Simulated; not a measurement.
# AgCl: structure types compared

Aim: relax 2 candidate structures of AgCl by the same steps and rank them by energy.

Method: DFT PBE, scalar-relativistic, plane waves, PAW.

1 further run of the same task is left out (set aside as unsound or not needed).

### 1 The starting structure

It takes space group P4/mmm (No. 123, tetragonal). The conventional cell has a = 3.217 Å, b = 3.217 Å, c = 4.217 Å, α = 90.00°, β = 90.00°, γ = 90.00°. Around Ag (site symmetry 4/mmm) lie 8 Cl at 3.10 Å and 4 Ag at 3.22 Å. Cl (site symmetry 4/mmm) has 8 Ag at 3.10 Å as nearest neighbours.

As a file:

```
Ag Cl
1.0
     3.21748    0.00000    0.00000
     0.00000    3.21748    0.00000
     0.00000    0.00000    4.21720
Ag Cl
1 1
Direct
  0.50000 0.50000 0.50000
  0.00000 0.00000 0.00000
```

This is candidate A: CuAu (L1_0) type (P4/mmm, No. 123).

### 2 A first look at the start (candidate A)

The input, input.yaml:

```yaml
crystal:
  lattice:
    - [3.2174796242, 0.0, 0.0]
    - [0.0, 3.2174796242, 0.0]
    - [0.0, 0.0, 4.2171965074]
  atoms:
    - { symbol: Ag, position: [0.5, 0.5, 0.5] }
    - { symbol: Cl, position: [0.0, 0.0, 0.0] }
basis:
  ecutwfc: 420
kpoints:
  mp_grid: { grid: [6, 6, 4] }
hamiltonian:
  xc: pbe
scf:
  occupations: { method: gaussian, width: 0.1 }
  lower_state_search: "off"
output:
  forces: true
  stress: true
  eigenvalues: true
```

Command:

```
dft run input.yaml --threads 1 --pin off --max-ram 2560MiB --backend cpu --events-out ev --progress --plain --runs-dir out
```

Standard output, shortened:

```text
Warning: RAYON_NUM_THREADS=1 ignored (pool sized by the plan → 1); use --threads N
[...]
Pseudopotentials: kind: paw
Pseudopotential: Ag, paw, valence charge 19, recommended cutoff 420 eV (normal), Ag.paw
Pseudopotential: Cl, paw, valence charge 7, recommended cutoff 420 eV (normal), Cl.paw
Functional definition: PBE
[...]
Crystal: 2 atoms, lattice volume = 43.657 Å³
Basis set: ecut = 420 eV, 839 PW (Γ), exchange–correlation on 48×48×60 points (8 copies of the dense FFT grid, shifted against one another)
Bands: 17, of which v1, the nominal top of the filled ones, is band 13 counted from 1 (12 counted from 0)
Symmetry: 16 space group operations
Space group: P4/mmm (ITA 123), of the structure as read, at distance tolerance 3.5e-5 Å
[...]
SCF converged after 6 iterations
Free energy (F): -8670.298098 eV
[...]
E sigma→0 (E₀):  -8670.297383 eV
Entropy (-TS):   -0.001430 eV (-0.715 meV/atom)
Fermi energy:    7.601925 eV
[...]
--- Forces (eV/Å), atoms counted from 1 ---
  atom   1  Ag     0.00000000    -0.00000000    -0.00000000
  atom   2  Cl    -0.00000000     0.00000000     0.00000000
[...]
--- Stress (GPa, compression-positive) ---
        1.267320       0.000000       0.000000
        0.000000       1.267320       0.000000
        0.000000       0.000000     -10.601758
  P = ⅓ Tr σ = -2.6890 GPa (-26.890 kbar)
--- Band table (eV; the first three rows and the last of 30) ---
  k-point 0: bands = ["-82.5455", "-46.0823", "-46.0823", "-46.0205", "-6.8794", "4.1897", "4.3766", "4.7954", "5.3085", "5.3085", "5.4576", "6.8997", "6.8997", "7.2843", "16.4015", "17.5130", "18.0466"]
[...]
```

It took 1.3 s on 1 thread of Arm Neoverse V2, shared host; peak memory 0.28 GiB.

Read-out: pressure -2.7 GPa, largest force 0.00 eV/Å, gap on this mesh none (metal). By this gap the next run takes a mesh of 18×18×14.

### 3 Full relaxation (candidate A)

input.yaml, as its differences from that of step 2:

```diff
@@ -11,3 +11,3 @@
 kpoints:
-  mp_grid: { grid: [6, 6, 4] }
+  mp_grid: { grid: [18, 18, 14] }
 hamiltonian:
@@ -16,3 +16,2 @@
   occupations: { method: gaussian, width: 0.1 }
-  lower_state_search: "off"
 output:
@@ -21 +20,6 @@
   eigenvalues: true
+relax:
+  adjacent_minimum: "off"
+  f_tol: 0.01
+  max_steps: 80
+  cell: { stress_tol: 0.05 }
```

Command:

```
dft run input.yaml --threads 1 --pin off --max-ram 2560MiB --backend cpu --events-out ev --progress --plain --runs-dir out
```

Standard output:

```text
Warning: RAYON_NUM_THREADS=1 ignored (pool sized by the plan → 1); use --threads N
Engine: dft, aarch64-unknown-linux-gnu
[... 4 set-up lines as earlier in the session ...]
  parameter kappa = 0.804
  parameter beta = 0.06672455060314922
  exchange = pbe_x(kappa = kappa, mu = beta*pi^2/3)
  correlation = pbe_c(beta = beta)
Crystal: 2 atoms, lattice volume = 43.657 Å³
Basis set: ecut = 420 eV, 839 PW (Γ), exchange–correlation on 48×48×60 points (8 copies of the dense FFT grid, shifted against one another)
Bands: 17, of which v1, the nominal top of the filled ones, is band 13 counted from 1 (12 counted from 0)
[... 2 set-up lines as earlier in the session ...]
k-points: 440 of 4536
Non-local potential: Ag, projectors of the file, l = 0: 3, l = 1: 2, l = 2: 2, l = 3: 1
Non-local potential: Cl, projectors of the file, l = 0: 2, l = 1: 2, l = 2: 2
PAW form: soft (Blöchl's): semilocal exchange-correlation on the pseudo side does not see the compensation charge
PAW one-centre angular grid: Ag, 590 points (default); XC on 64 Gauss nodes
PAW one-centre angular grid: Cl, 110 points (default); XC on 64 Gauss nodes
Initial density: superposition of atomic densities (neutral atoms: chi_scale 0, normalization atom), corrected by the library's trained network
Initial wavefunctions: pseudopotential atomic-orbital guess
Functional: x = pbe(κ = 0.804, μ = 0.2195149727645171), c = pbe(β = 0.06672455060314922)
SCF iter   1: F=—  HF=-8670.300765 eV  |F-HF|=—  |Δ(HF+E_count)|=         —  Δρ=1.36e-3  dr2=3.36e-4  ethr=1.77e-3  ⟨swp⟩=5.4  Hψ=34704  notcnv=0
preconditioner: auto → none  [insulator: Δε(μ)=0.158 eV  Ē_g=10.694 eV  σ=0.100 eV  W_gap=0.68  n_scr=14 (ndim 8)  ℏωp=23.8 eV  f_vac=0.000  D(μ)=0.09/eV (n_scr^D=0)  ε∞_Penn≈6.0]
SCF iter   2: F=—  HF=-8670.301223 eV  |F-HF|=—  |Δ(HF+E_count)|=   4.58e-4  Δρ=6.38e-4  dr2=5.13e-5  ethr=1.29e-6  ⟨swp⟩=3.2  Hψ=18826  notcnv=0
SCF iter   3: F=—  HF=-8670.301252 eV  |F-HF|=—  |Δ(HF+E_count)|=   2.90e-5  Δρ=1.65e-4  dr2=7.03e-6  ethr=1.97e-7  ⟨swp⟩=2.2  Hψ=11369  notcnv=0
SCF iter   4: F=—  HF=-8670.301252 eV  |F-HF|=—  |Δ(HF+E_count)|=   7.31e-7  Δρ=3.43e-5  dr2=3.48e-7  ethr=2.70e-8  ⟨swp⟩=2.0  Hψ=11125  notcnv=0
SCF iter   5: F=—  HF=-8670.301253 eV  |F-HF|=—  |Δ(HF+E_count)|=   1.89e-7  Δρ=2.02e-5  dr2=2.03e-7  ethr=1.34e-9  ⟨swp⟩=2.0  Hψ=12748  notcnv=0
SCF iter   6: F=-8670.301252 eV  HF=-8670.301252 eV  |F-HF|=9.64e-10  |Δ(HF+E_count)|=   3.95e-8  Δρ=3.39e-6  dr2=5.81e-9  ethr=3.85e-10  ⟨swp⟩=3.0  Hψ=26333  notcnv=0
SCF 1 converged in 6 iterations: F = -8670.301252 eV  dr2 = 5.81e-9
relax step   1: F+E_penalty+E_count = -8670.30125248 eV  Δ(F+E_penalty+E_count) = +0.000e0 eV  max|allowed force component| = 1.278e-28 eV/Å  Δτ_max = 0.0000 Å  P = -2.734 GPa  Ω = 43.657 Å³  (6 SCF iters, dr2 threshold 1.00e-7 eV, accepted)
Crystal: 2 atoms, lattice volume = 42.288 Å³
Basis set: ecut = 420 eV, 845 PW (Γ), exchange–correlation on 48×48×60 points (8 copies of the dense FFT grid, shifted against one another)
Initial density: handed on by an earlier stage of this run
Initial wavefunctions: those handed on with the density
iter 1 solved again at ethr=1.39e-5 eV; its pass at ethr=3.10e-3 eV (dr2=3.62e-3 eV) is discarded
SCF iter   1: F=—  HF=-8670.438182 eV  |F-HF|=—  |Δ(HF+E_count)|=         —  Δρ=3.09e-3  dr2=3.85e-3  ethr=1.39e-5  ⟨swp⟩=2.4  Hψ=49199  notcnv=0
preconditioner: auto → none  [insulator: Δε(μ)=0.230 eV  Ē_g=10.854 eV  σ=0.100 eV  W_gap=0.87  n_scr=14 (ndim 8)  ℏωp=24.2 eV  f_vac=0.000  D(μ)=0.02/eV (n_scr^D=0)  ε∞_Penn≈6.0]
SCF iter   2: F=—  HF=-8670.437338 eV  |F-HF|=—  |Δ(HF+E_count)|=   8.44e-4  Δρ=2.00e-3  dr2=1.08e-3  ethr=1.39e-5  ⟨swp⟩=2.0  Hψ=11634  notcnv=0
SCF iter   3: F=—  HF=-8670.437057 eV  |F-HF|=—  |Δ(HF+E_count)|=   2.81e-4  Δρ=7.47e-4  dr2=9.96e-5  ethr=4.15e-6  ⟨swp⟩=2.4  Hψ=11624  notcnv=0
SCF iter   4: F=—  HF=-8670.437055 eV  |F-HF|=—  |Δ(HF+E_count)|=   2.20e-6  Δρ=1.51e-4  dr2=3.08e-6  ethr=3.83e-7  ⟨swp⟩=2.1  Hψ=12600  notcnv=0
SCF iter   5: F=—  HF=-8670.437057 eV  |F-HF|=—  |Δ(HF+E_count)|=   1.74e-6  Δρ=2.69e-5  dr2=2.37e-7  ethr=1.18e-8  ⟨swp⟩=2.0  Hψ=11336  notcnv=0
SCF iter   6: F=-8670.437057 eV  HF=-8670.437057 eV  |F-HF|=6.18e-10  |Δ(HF+E_count)|=   4.87e-9  Δρ=3.59e-6  dr2=2.91e-9  ethr=7.69e-10  ⟨swp⟩=4.9  Hψ=31399  notcnv=0
the search or the solves at the SCF's close seem to have found levels that the self-consistency loop had missed (the run counts 1). By its estimate they hold under 1e-12 electrons; where the run keeps them, the occupations were computed again with them
SCF 2 converged in 6 iterations: F = -8670.437057 eV  dr2 = 2.91e-9
relax step   2: F+E_penalty+E_count = -8670.43705673 eV  Δ(F+E_penalty+E_count) = -1.358e-1 eV  max|allowed force component| = 7.938e-30 eV/Å  Δτ_max = 0.0000 Å  P = -1.773 GPa  Ω = 42.288 Å³  energy of the carried Pulay correction = +2.813e-4 eV  (6 SCF iters, dr2 threshold 2.00e-7 eV, accepted)
Crystal: 2 atoms, lattice volume = 40.955 Å³
Basis set: ecut = 420 eV, 821 PW (Γ), exchange–correlation on 48×48×60 points (8 copies of the dense FFT grid, shifted against one another)
iter 1 solved again at ethr=1.39e-5 eV; its pass at ethr=3.10e-3 eV (dr2=3.63e-3 eV) is discarded
SCF iter   1: F=—  HF=-8670.537916 eV  |F-HF|=—  |Δ(HF+E_count)|=         —  Δρ=3.21e-3  dr2=3.88e-3  ethr=1.39e-5  ⟨swp⟩=2.2  Hψ=49174  notcnv=0
preconditioner: auto → none  [insulator: Δε(μ)=0.291 eV  Ē_g=11.001 eV  σ=0.100 eV  W_gap=0.93  n_scr=14 (ndim 8)  ℏωp=24.6 eV  f_vac=0.000  D(μ)=0.00/eV (n_scr^D=0)  ε∞_Penn≈6.0]
SCF iter   2: F=—  HF=-8670.536996 eV  |F-HF|=—  |Δ(HF+E_count)|=   9.20e-4  Δρ=2.01e-3  dr2=1.02e-3  ethr=1.39e-5  ⟨swp⟩=2.2  Hψ=11608  notcnv=0
SCF iter   3: F=—  HF=-8670.536728 eV  |F-HF|=—  |Δ(HF+E_count)|=   2.67e-4  Δρ=7.65e-4  dr2=1.02e-4  ethr=3.91e-6  ⟨swp⟩=2.4  Hψ=11457  notcnv=0
SCF iter   4: F=—  HF=-8670.536723 eV  |F-HF|=—  |Δ(HF+E_count)|=   4.93e-6  Δρ=1.73e-4  dr2=3.69e-6  ethr=3.94e-7  ⟨swp⟩=2.1  Hψ=11887  notcnv=0
SCF iter   5: F=-8670.536725 eV  HF=-8670.536725 eV  |F-HF|=1.07e-8  |Δ(HF+E_count)|=   1.41e-6  Δρ=1.92e-5  dr2=8.26e-8  ethr=7.69e-10  ⟨swp⟩=3.2  Hψ=32978  notcnv=0
the search or the solves at the SCF's close seem to have found levels that the self-consistency loop had missed (the run counts 1). By its estimate they hold under 1e-12 electrons; where the run keeps them, the occupations were computed again with them
SCF 3 converged in 5 iterations: F = -8670.536725 eV  dr2 = 8.26e-8
relax step   3: F+E_penalty+E_count = -8670.53672489 eV  Δ(F+E_penalty+E_count) = -9.967e-2 eV  max|allowed force component| = 1.528e-30 eV/Å  Δτ_max = 0.0000 Å  P = -0.542 GPa  Ω = 40.955 Å³  energy of the carried Pulay correction = +5.672e-4 eV  (5 SCF iters, dr2 threshold 2.00e-7 eV, accepted)
Crystal: 2 atoms, lattice volume = 40.265 Å³
Basis set: ecut = 420 eV, 781 PW (Γ), exchange–correlation on 48×48×60 points (8 copies of the dense FFT grid, shifted against one another)
iter 1 solved again at ethr=1.02e-5 eV; its pass at ethr=3.10e-3 eV (dr2=2.65e-3 eV) is discarded
SCF iter   1: F=—  HF=-8670.601892 eV  |F-HF|=—  |Δ(HF+E_count)|=         —  Δρ=3.34e-3  dr2=2.98e-3  ethr=1.02e-5  ⟨swp⟩=2.5  Hψ=49847  notcnv=0
preconditioner: auto → none  [insulator: Δε(μ)=0.480 eV  Ē_g=11.089 eV  σ=0.100 eV  W_gap=1.00  n_scr=6 (ndim 8)  ℏωp=24.8 eV  f_vac=0.000  D(μ)=0.00/eV (n_scr^D=0)  ε∞_Penn≈6.0]
SCF iter   2: F=—  HF=-8670.601131 eV  |F-HF|=—  |Δ(HF+E_count)|=   7.61e-4  Δρ=1.74e-3  dr2=6.26e-4  ethr=1.02e-5  ⟨swp⟩=2.4  Hψ=11542  notcnv=0
SCF iter   3: F=—  HF=-8670.600988 eV  |F-HF|=—  |Δ(HF+E_count)|=   1.43e-4  Δρ=7.17e-4  dr2=1.14e-4  ethr=2.41e-6  ⟨swp⟩=2.5  Hψ=12480  notcnv=0
SCF iter   4: F=—  HF=-8670.600989 eV  |F-HF|=—  |Δ(HF+E_count)|=   9.96e-7  Δρ=1.69e-4  dr2=3.33e-6  ethr=4.38e-7  ⟨swp⟩=2.3  Hψ=10252  notcnv=0
SCF iter   5: F=-8670.600991 eV  HF=-8670.600991 eV  |F-HF|=2.41e-8  |Δ(HF+E_count)|=   1.76e-6  Δρ=1.78e-5  dr2=4.83e-8  ethr=7.69e-10  ⟨swp⟩=3.4  Hψ=31759  notcnv=0
SCF 4 converged in 5 iterations: F = -8670.600991 eV  dr2 = 4.83e-8
relax step   4: F+E_penalty+E_count = -8670.60099081 eV  Δ(F+E_penalty+E_count) = -6.427e-2 eV  max|allowed force component| = 6.607e-30 eV/Å  Δτ_max = 0.0000 Å  P = +0.189 GPa  Ω = 40.265 Å³  energy of the carried Pulay correction = +7.163e-4 eV  (5 SCF iters, dr2 threshold 2.00e-7 eV, accepted)
Crystal: 2 atoms, lattice volume = 40.343 Å³
Basis set: ecut = 420 eV, 751 PW (Γ), exchange–correlation on 48×48×60 points (8 copies of the dense FFT grid, shifted against one another)
iter 1 solved again at ethr=6.82e-6 eV; its pass at ethr=3.10e-3 eV (dr2=1.77e-3 eV) is discarded
SCF iter   1: F=—  HF=-8670.621095 eV  |F-HF|=—  |Δ(HF+E_count)|=         —  Δρ=3.08e-3  dr2=1.90e-3  ethr=6.82e-6  ⟨swp⟩=1.5  Hψ=51142  notcnv=0
preconditioner: auto → none  [insulator: Δε(μ)=0.572 eV  Ē_g=11.083 eV  σ=0.100 eV  W_gap=1.00  n_scr=6 (ndim 8)  ℏωp=24.8 eV  f_vac=0.000  D(μ)=0.00/eV (n_scr^D=0)  ε∞_Penn≈6.0]
SCF iter   2: F=—  HF=-8670.620563 eV  |F-HF|=—  |Δ(HF+E_count)|=   5.31e-4  Δρ=1.33e-3  dr2=2.75e-4  ethr=6.82e-6  ⟨swp⟩=2.0  Hψ=10871  notcnv=0
SCF iter   3: F=—  HF=-8670.620540 eV  |F-HF|=—  |Δ(HF+E_count)|=   2.27e-5  Δρ=5.16e-4  dr2=9.96e-5  ethr=1.06e-6  ⟨swp⟩=2.0  Hψ=12351  notcnv=0
SCF iter   4: F=—  HF=-8670.620536 eV  |F-HF|=—  |Δ(HF+E_count)|=   4.11e-6  Δρ=1.15e-4  dr2=1.54e-6  ethr=3.83e-7  ⟨swp⟩=2.1  Hψ=10431  notcnv=0
SCF iter   5: F=-8670.620538 eV  HF=-8670.620538 eV  |F-HF|=9.03e-9  |Δ(HF+E_count)|=   1.42e-6  Δρ=1.82e-5  dr2=7.16e-8  ethr=7.69e-10  ⟨swp⟩=5.7  Hψ=33174  notcnv=0
SCF 5 converged in 5 iterations: F = -8670.620538 eV  dr2 = 7.16e-8
relax step   5: F+E_penalty+E_count = -8670.62053777 eV  Δ(F+E_penalty+E_count) = -1.955e-2 eV  max|allowed force component| = 9.664e-30 eV/Å  Δτ_max = 0.0000 Å  P = +0.062 GPa  Ω = 40.343 Å³  energy of the carried Pulay correction = +6.916e-4 eV  (5 SCF iters, dr2 threshold 2.00e-7 eV, accepted)
Crystal: 2 atoms, lattice volume = 40.397 Å³
iter 1 solved again at ethr=9.02e-8 eV; its pass at ethr=3.10e-3 eV (dr2=2.34e-5 eV) is discarded
SCF iter   1: F=—  HF=-8670.620743 eV  |F-HF|=—  |Δ(HF+E_count)|=         —  Δρ=2.49e-4  dr2=1.40e-5  ethr=9.02e-8  ⟨swp⟩=3.0  Hψ=46890  notcnv=0
preconditioner: auto → none  [insulator: Δε(μ)=0.574 eV  Ē_g=11.072 eV  σ=0.100 eV  W_gap=1.00  n_scr=6 (ndim 8)  ℏωp=24.8 eV  f_vac=0.000  D(μ)=0.00/eV (n_scr^D=0)  ε∞_Penn≈6.0]
SCF iter   2: F=—  HF=-8670.620754 eV  |F-HF|=—  |Δ(HF+E_count)|=   1.15e-5  Δρ=1.08e-4  dr2=2.02e-6  ethr=5.38e-8  ⟨swp⟩=1.4  Hψ=8938  notcnv=0
SCF iter   3: F=—  HF=-8670.620754 eV  |F-HF|=—  |Δ(HF+E_count)|=   3.00e-7  Δρ=4.07e-5  dr2=7.08e-7  ethr=7.76e-9  ⟨swp⟩=2.0  Hψ=12170  notcnv=0
SCF iter   4: F=-8670.620754 eV  HF=-8670.620754 eV  |F-HF|=5.24e-9  |Δ(HF+E_count)|=   2.08e-7  Δρ=8.72e-6  dr2=8.69e-9  ethr=7.69e-10  ⟨swp⟩=2.9  Hψ=26698  notcnv=0
SCF 6 converged in 4 iterations: F = -8670.620754 eV  dr2 = 8.69e-9
relax step   6: F+E_penalty+E_count = -8670.62075354 eV  Δ(F+E_penalty+E_count) = -2.158e-4 eV  max|allowed force component| = 3.787e-29 eV/Å  Δτ_max = 0.0000 Å  P = -0.001 GPa  Ω = 40.397 Å³  energy of the carried Pulay correction = +6.798e-4 eV  (4 SCF iters, dr2 threshold 2.00e-7 eV, accepted)
Basis set: ecut = 420 eV, 751 PW (Γ), exchange–correlation on 48×48×48 points (8 copies of the dense FFT grid, shifted against one another)
Initial wavefunctions: pseudopotential atomic-orbital guess (no wavefunctions were taken with the density)
iter 1 solved again at ethr=2.73e-8 eV; its pass at ethr=3.10e-3 eV (dr2=7.11e-6 eV) is discarded
SCF iter   1: F=—  HF=-8670.620133 eV  |F-HF|=—  |Δ(HF+E_count)|=         —  Δρ=3.64e-4  dr2=4.10e-6  ethr=2.73e-8  ⟨swp⟩=3.0  Hψ=55481  notcnv=0
preconditioner: auto → none  [insulator: Δε(μ)=0.575 eV  Ē_g=11.072 eV  σ=0.100 eV  W_gap=1.00  n_scr=6 (ndim 8)  ℏωp=24.8 eV  f_vac=0.000  D(μ)=0.00/eV (n_scr^D=0)  ε∞_Penn≈6.0]
SCF iter   2: F=—  HF=-8670.620281 eV  |F-HF|=—  |Δ(HF+E_count)|=   1.49e-4  Δρ=1.80e-4  dr2=1.08e-6  ethr=1.58e-8  ⟨swp⟩=2.8  Hψ=13162  notcnv=0
SCF iter   3: F=—  HF=-8670.620336 eV  |F-HF|=—  |Δ(HF+E_count)|=   5.50e-5  Δρ=4.57e-5  dr2=6.56e-7  ethr=4.15e-9  ⟨swp⟩=2.0  Hψ=12426  notcnv=0
SCF iter   4: F=—  HF=-8670.620337 eV  |F-HF|=—  |Δ(HF+E_count)|=   2.95e-7  Δρ=7.93e-6  dr2=7.61e-9  ethr=2.52e-9  ⟨swp⟩=2.5  Hψ=11796  notcnv=0
SCF iter   5: F=—  HF=-8670.620337 eV  |F-HF|=—  |Δ(HF+E_count)|=   5.26e-8  Δρ=2.26e-6  dr2=4.88e-10  ethr=2.93e-11  ⟨swp⟩=2.0  Hψ=11325  notcnv=0
SCF iter   6: F=-8670.620337 eV  HF=-8670.620337 eV  |F-HF|=2.73e-11  |Δ(HF+E_count)|=   4.46e-9  Δρ=2.38e-7  dr2=7.91e-12  ethr=1.00e-12  ⟨swp⟩=4.0  Hψ=36843  notcnv=0
SCF 7 converged in 6 iterations: F = -8670.620337 eV  dr2 = 7.91e-12
relax step   7: F+E_penalty+E_count = -8670.62033677 eV  Δ(F+E_penalty+E_count) = +4.168e-4 eV  max|allowed force component| = 3.826e-29 eV/Å  Δτ_max = 0.0000 Å  P = -0.013 GPa  Ω = 40.397 Å³  stress off target by 1.76e-2 GPa  SCF on the basis re-selected at this cell (its energy is not comparable with the rows above)  (6 SCF iters)
basis re-selected at this cell: Δ(F+E_penalty+E_count) = +4.168e-4 eV, ΔP = -0.012 GPa vs the last step (what re-selecting the basis moved, of the pressure what is left beyond the Pulay correction that the steps carried, after the strain that the cell walked since its last selection, with what the two solves' SCF thresholds leave and, on support functions, any second-order correction that the steps lacked; it is no measure of the basis error at this ecutwfc). The dense FFT grid was sized anew with the basis: this SCF ran on 24×24×24 points, the steps before it on 24×24×30, so part of this shift can come from that change (see relax.cell in the input reference). This SCF's stress stands 1.76e-2 GPa from its target on what of the cell is left free (relax.cell.stress_tol is 5.00e-2 GPa) and its largest allowed force component is 3.83e-29 eV/Å (relax.f_tol is 1.00e-2 eV/Å): within both
SCF converged after 6 iterations
Free energy (F): -8670.620337 eV
Harris-Foulkes:  -8670.620337 eV  (|F-HF|=2.73e-11)
Internal energy: -8670.620337 eV  (E = F + TS)
E sigma→0 (E₀):  -8670.620337 eV
Entropy (-TS):   -0.000000 eV (-0.000 meV/atom)
Fermi energy:    8.753963 eV
--- Per-component energies (eV) ---
  E_band       = -341.047884
  E_kinetic    = 688.447409
  E_local      = -3082.810246  (includes V_loc(G=0)·N_el)
  E_nonlocal   = 112.771973
  E_hartree    = 1353.949315
  E_xc         = -289.712787
  E_vxc        = -353.799166  (∫ρ·V_xc dr)
  E_paw        = -4564.698593  (= ΣΔE_a)
  E_vpaw       = -413.556930  (= ΣTr[D̂ρ^β])
  E_aug_tail   = 0.000407  (compensation charges beyond the density's cutoff)
  E_ewald      = -2888.567814
  E_smearing   = -0.000000  (= −TS)
  E_closure    = -0.000000  (closes the sum)
  Σ components = -8670.620337   (vs F -8670.620337, Δ=0.00e0)
--- Forces (eV/Å), atoms counted from 1 ---
  atom   1  Ag    -0.00000000    -0.00000000     0.00000000
  atom   2  Cl     0.00000000     0.00000000     0.00000000
  max |Σ_I F_I| component: 7.49e-29 eV/Å
--- Stress (GPa, compression-positive) ---
       -0.017572       0.000000      -0.000000
        0.000000      -0.017572      -0.000000
       -0.000000      -0.000000      -0.002366
  P = ⅓ Tr σ = -0.0125 GPa (-0.125 kbar)
--- Band table (eV; the first three rows and the last of 440) ---
  k-point 0: bands = ["-81.1289", "-44.6561", "-44.6560", "-44.6560", "-6.1401", "5.7201", "5.7206", "6.6617", "6.6620", "6.6620", "6.9352", "6.9352", "6.9381", "9.0194", "17.7701", "17.7721", "22.1312"]
  k-point 1: bands = ["-81.1289", "-44.6566", "-44.6560", "-44.6560", "-6.1190", "5.6751", "5.7277", "6.4794", "6.4794", "6.6641", "6.7209", "7.1362", "7.1362", "9.3107", "17.7690", "17.8035", "21.7405"]
  k-point 2: bands = ["-81.1289", "-44.6580", "-44.6559", "-44.6559", "-6.0590", "5.4065", "5.7475", "6.2319", "6.2319", "6.4739", "6.6711", "7.4367", "7.4367", "9.9184", "17.7655", "17.7750", "20.9615"]
  k-point 439: bands = ["-81.1279", "-44.6644", "-44.6642", "-44.6642", "-5.0048", "4.1318", "4.1320", "4.1320", "6.9777", "6.9782", "8.2710", "8.2717", "8.2717", "13.2203", "13.2211", "13.2211", "15.2173"]
--- Relaxed structure (6 steps of the walk, 6 accepted, 1 SCFs on fresh bases) ---
  F+E_penalty+E_count = -8670.62033677 eV   max|allowed force component| = 3.826e-29 eV/Å   (the final SCF, on the basis selected at the relaxed cell)
  cell:  # Å, volume = 40.3969 Å³
    - [3.4315845689372053, 9.019137564538252e-34, 2.1997879863318054e-33]
    - [-1.5618506514200388e-33, 3.4315845689372053, 1.979810684898641e-33]
    - [4.9592673321097156e-33, 2.594966147685775e-33, 3.4305056655408928]
  atoms:
    - { symbol: Ag, position: [0.5000000000000001, 0.5000000000000001, 0.5] }
    - { symbol: Cl, position: [1.1377030644428088e-33, 2.460972833389025e-34, 5.335051813511465e-35] }
```

It took 1.9 min on 1 thread of Arm Neoverse V2, shared host; peak memory 0.54 GiB.

Step by step:

```csv
step,E - E(step 1) (eV/cell),largest force component (eV/Å),pressure (GPa),volume (Å³)
1,0.0000,0.0000,-2.73,43.66
2,-0.1358,0.0000,-1.77,42.29
3,-0.2355,0.0000,-0.54,40.95
4,-0.2997,0.0000,0.19,40.27
5,-0.3193,0.0000,0.06,40.34
6,-0.3195,0.0000,0.00,40.40
7,-0.3191,0.0000,-0.01,40.40
```

Step 1 is the start. Step 7 repeats the geometry before it on a plane-wave basis chosen anew for that cell, so its energy need not be comparable with the rows above.

|  | before | after | change |
| --- | --- | --- | --- |
| a (Å) | 3.217 | 3.432 | +6.7 % |
| b (Å) | 3.217 | 3.432 | +6.7 % |
| c (Å) | 4.217 | 3.431 | -18.7 % |
| volume (Å³/atom) | 21.83 | 20.20 | -7.5 % |
| shortest distance (Å) | 3.102 | 2.972 | -4.2 % |
| space group (0.01 Å) | P4/mmm | Pm-3m | changed |

Forces and stress were held to the start's 16 operations: a distortion of lower symmetry was not tested.

### 4 The same system, input altered

The input, input.yaml:

```yaml
crystal:
  lattice:
    - [3.4315845689, 0.0, 0.0]
    - [0.0, 3.4315845689, 0.0]
    - [0.0, 0.0, 3.4305056655]
  atoms:
    - { symbol: Ag, position: [0.5, 0.5, 0.5] }
    - { symbol: Cl, position: [0.0, 0.0, 0.0] }
basis:
  ecutwfc: 420
kpoints:
  mp_grid: { grid: [18, 18, 14] }
hamiltonian:
  xc: pbe
scf:
  Occupations: { method: gaussian, width: 0.1 }
  max_iter: 100
output:
  forces: true
  eigenvalues: true
  stress: true
```

Command:

```
dft run input.yaml --threads 1 --pin off --max-ram 2560MiB --backend cpu --events-out ev --progress --plain --runs-dir out
```

Standard output:

```text
Error: YAML parse error: error: line 16 column 3: unknown field `Occupations`, expected one of max_iter, algorithm, n_extra_bands, self_checks, convergence, lower_state_search, omitted_lower_state_checks, lower_solution_reach, mixing, occupations, eigensolver, initial_density, exx
  --> <input>:16:3
   |
14 |   xc: pbe
15 | scf:
16 |   Occupations: { method: gaussian, width: 0.1 }
   |   ^ unknown field `Occupations`, expected one of max_iter, algorithm, n_extra_bands, self_checks, convergence, lower_state_search, omitted_lower_state_checks, lower_solution_reach, mixing, occupations, eigensolver, initial_density, exx
17 |   max_iter: 100
18 | output:
   |
```

Wall time 0.03 s (1 thread of Arm Neoverse V2, shared host); peak memory 0.021 GiB.

(Part 1 of 4 ends here.)
